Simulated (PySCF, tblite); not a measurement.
**C₃H₈BrFSi: geometry, infrared bands and NMR shifts**

What infrared bands and NMR shifts should C₃H₈BrFSi (`F[C@@H](Br)CC[SiH3]`) show?

Programs: tblite 0.8.0 and PySCF 2.14.0, with density-fitted response routines of our own. Each step states its level of theory. These are calculated values for one molecule in the gas phase, unless marked as measured. Atoms count from 0, in the outputs and in this text.

## Step 1: The molecule as given

14 atoms, charge 0, multiplicity 1; geometry from: force field or distance geometry start.

Bonds of the start (Å): F0–C1 1.39, C1–Br2 1.93, C1–C3 1.49, C3–C4 1.50, C4–Si5 1.85, C1–H6 1.11, C3–H7 1.11, C3–H8 1.13, C4–H9 1.13, C4–H10 1.09, Si5–H11 1.48, Si5–H12 1.46, Si5–H13 1.50.

## Step 2: Relaxing the molecule with GFN2-xTB

The job: settings as JSON, then the geometry in Å.

```
{"job": {"kind": "relax", "xc": "GFN2-xTB", "basis": "xTB"}, "charge": 0, "multiplicity": 1}
F     -0.741200     0.057000    -1.741800
C     -1.530500     0.207000    -0.605200
Br    -3.172900    -0.738300    -0.968700
C     -0.816100    -0.392500     0.560600
C      0.522400     0.197600     0.897500
Si     1.784500     0.103200    -0.449400
H     -1.747600     1.273500    -0.410300
H     -0.745500    -1.500500     0.488500
H     -1.454500    -0.210400     1.476600
H      0.926900    -0.437100     1.734700
H      0.407500     1.201100     1.311100
H      1.802700     1.352200    -1.237600
H      1.636100    -1.092000    -1.274900
H      3.127300    -0.021200     0.196800
```

The run is started by

```
$ OMP_NUM_THREADS=1 python probes_run.py task.json out
```

The driver reads the jobs from task.json and runs them one after another.

**Question.** This job is followed by: GFN2-xTB harmonic vibrations, gas phase; GIAO PBE0/pcSseg-1 NMR shielding, non-relativistic, gas phase. What will the session give for the following? strongest single infrared mode (GFN2-xTB); zero-point energy (GFN2-xTB); 13C shifts against TMS (PBE0/pcSseg-1); 1H shifts against TMS (PBE0/pcSseg-1, means over atoms taken as alike); 19F shifts against CFCl3 (PBE0/pcSseg-1); 79Br shifts against HBr (PBE0/pcSseg-1); 29Si shifts against TMS (PBE0/pcSseg-1).

**Answer**, as computed:

| quantity | value |
| --- | --- |
| strongest single infrared mode (GFN2-xTB) | 2269 cm⁻¹, 378 km/mol |
| zero-point energy (GFN2-xTB) | 62.1 kcal/mol |
| 13C shifts against TMS (PBE0/pcSseg-1) | 115.4, 44.5, 9.1 ppm |
| 1H shifts against TMS (PBE0/pcSseg-1, means over atoms taken as alike) | 6.51, 3.83, 2.50, 2.44, 1.07, 0.72 ppm |
| 19F shifts against CFCl3 (PBE0/pcSseg-1) | -150.9 ppm |
| 79Br shifts against HBr (PBE0/pcSseg-1) | 678 ppm |
| 29Si shifts against TMS (PBE0/pcSseg-1) | -67.6 ppm |

In words: Relaxing lowered the energy by 0.279 eV in 80 steps; the close pair that moved most is C4–Si5, from 1.848 to 1.913 Å. All 36 modes are real, so the xTB geometry is a minimum. The strongest single mode, at 2269 cm⁻¹, moves mainly H13. GFN2-xTB is a fitted tight-binding method: band positions and strengths are rough. Its intensities can rank the bands wrongly. C1 stands next to heavy halogen, whose spin-orbit shielding this run leaves out, so the computed shift lies too far downfield, most of all for carbon beside Br or I. H6 (hydrogen on an sp3 CH bonded to Br and F) lies farthest downfield among hydrogen, at 6.51 ppm; its carbon carries Br and F, which withdraws density. At PBE0/pcSseg-1: Shielding is most anisotropic at Br2 (span 1784 ppm, paramagnetic term -1177 ppm). Spin-orbit coupling is left out, which matters for shieldings and couplings at and beside the heavy atoms.

Wall times with 14 atoms in the input: PBE0/pcSseg-1 NMR shielding in PySCF, 28 s, on one thread of Arm Neoverse V1. The hosts were shared with other jobs, which can slow a run.
